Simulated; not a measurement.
# HfMoC2: a trial structure relaxed, part 2 of 4

Aim: relax a trial structure of HfMoC2 and see where it ends.

DFT PBE, scalar-relativistic, plane waves, PAW.

## 4. Another rough relaxation

The end of the coarse run is made exact in the group found at a tolerance of 0.06 Å and reduced to its primitive cell.

The input, input.yaml:

```yaml
crystal:
  lattice:
    - [4.7827774175, 0.0, 0.0]
    - [-2.3913887088, 4.1420067442, 0.0]
    - [0.0, 0.0, 2.7002278343]
  atoms:
    - { symbol: Hf, position: [0.3333333333, 0.6666666667, 0.5] }
    - { symbol: Mo, position: [0.0, 0.0, 0.5] }
    - { symbol: C, position: [0.6666666667, 0.3333333333, 0.5] }
    - { symbol: C, position: [0.6666666667, 0.3333333333, 0.0] }
basis:
  ecutwfc: 420
kpoints:
  mp_grid: { grid: [6, 6, 6] }
hamiltonian:
  xc: pbe
scf:
  occupations: { method: gaussian, width: 0.1 }
  lower_state_search: "off"
output:
  forces: true
  stress: true
  eigenvalues: true
relax:
  adjacent_minimum: "off"
  f_tol: 0.04
  max_steps: 70
  cell: { stress_tol: 0.4 }
```

Started as:

```sh
$ dft run input.yaml --threads 1 --pin off --max-ram 2560MiB --backend cpu --events-out ev --progress --plain --runs-dir out
```

The program printed, shortened:

```text
[...]
relax step   4: F+E_penalty+E_count = -21173.47667103 eV  Δ(F+E_penalty+E_count) = -6.085e-4 eV  max|allowed force component| = 1.197e-16 eV/Å  Δτ_max = 0.0000 Å  P = +0.041 GPa  Ω = 53.824 Å³  stress off target by 3.06e-1 GPa  SCF on the basis re-selected at this cell (its energy is not [...]
SCF converged after 6 iterations
Free energy (F): -21173.476671 eV
[...]
E sigma→0 (E₀):  -21173.466314 eV
[...]
    - [4.792169674240782, 2.8924155501259812e-11, 0.0]
    - [-2.39608483714544, 4.150140677123453, 0.0]
    - [0.0, 0.0, 2.706311110652113]
  atoms:
    - { symbol: Hf, position: [0.33333333333333337, 0.6666666666666667, 0.5000000000000001] }
    - { symbol: Mo, position: [-2.3129646347434486e-17, -1.850371707600888e-17, 0.5000000000000001] }
    - { symbol: C, position: [0.6666666666666666, 0.33333333333333337, 0.5000000000000001] }
    - { symbol: C, position: [0.6666666666666666, 0.33333333333333337, 0.0] }
```

It took 17 s on 1 thread of AMD EPYC 7R43 (Zen 3), shared host; peak memory 0.44 GiB.

## 5. Spin check on a coarse mesh

The input, input.yaml:

```yaml
crystal:
  lattice:
    - [4.7921696742, 0.0, 0.0]
    - [-2.3960848371, 4.1501406771, 0.0]
    - [0.0, 0.0, 2.7063111107]
  atoms:
    - { symbol: Hf, position: [0.3333333333, 0.6666666667, 0.5] }
    - { symbol: Mo, position: [0.0, 0.0, 0.5], spin: 1.0 }
    - { symbol: C, position: [0.6666666667, 0.3333333333, 0.5] }
    - { symbol: C, position: [0.6666666667, 0.3333333333, 0.0] }
basis:
  ecutwfc: 420
kpoints:
  mp_grid: { grid: [6, 6, 6] }
hamiltonian:
  xc: pbe
scf:
  occupations: { method: gaussian, width: 0.1 }
  lower_state_search: "off"
output:
  forces: true
  stress: true
  eigenvalues: true
  populations: true
magnetization:
  spin_polarized: true
```

Started as:

```sh
$ dft run input.yaml --threads 1 --pin off --max-ram 2560MiB --backend cpu --events-out ev --progress --plain --runs-dir out
```

The program printed, shortened:

```text
[...]
SCF converged after 21 iterations
Magnetization: 0.0000 μB (24.0000 up, 24.0000 down)
Absolute magnetization: 0.0000 μB (∫|ρ↑−ρ↓|, with the PAW one-centre terms)
Spin contamination: 0.0000 ħ² per cell (⟨S²⟩ above its minimum at these occupations)
[...]
       -0.091131      -0.000000       0.000000
       -0.000000      -0.091131      -0.000000
        0.000000      -0.000000       0.305857
  P = ⅓ Tr σ = 0.0412 GPa (0.412 kbar)
--- Band table (eV; the first three rows and the last of 56) ---
[...]
--- Löwdin populations: 4 sites ---
  site symbol       q [e]    m [muB]
     0     Hf     25.6718     0.0000
     1     Mo     13.9155     0.0000
     2      C      4.1580     0.0000
     3      C      4.1082    -0.0000
  spilling = 0.003052 (of n_electrons = 48.000000)
```

It took 24 s on 1 thread of AMD EPYC 7R43 (Zen 3), shared host; peak memory 0.43 GiB.

Per atom:

| atom | Löwdin electrons |
| --- | --- |
| Hf1 | 25.67 |
| Mo2 | 13.92 |
| C3 | 4.16 |
| C4 | 4.11 |

The same cell is solved with trial moments on Mo. The largest site moment that stays is 0.00 μB and the cell's total 0.00 μB. The workflow keeps spin only above 0.25 μB on a site, so the next run goes without spin.

(Part 2 of 4 ends here.)
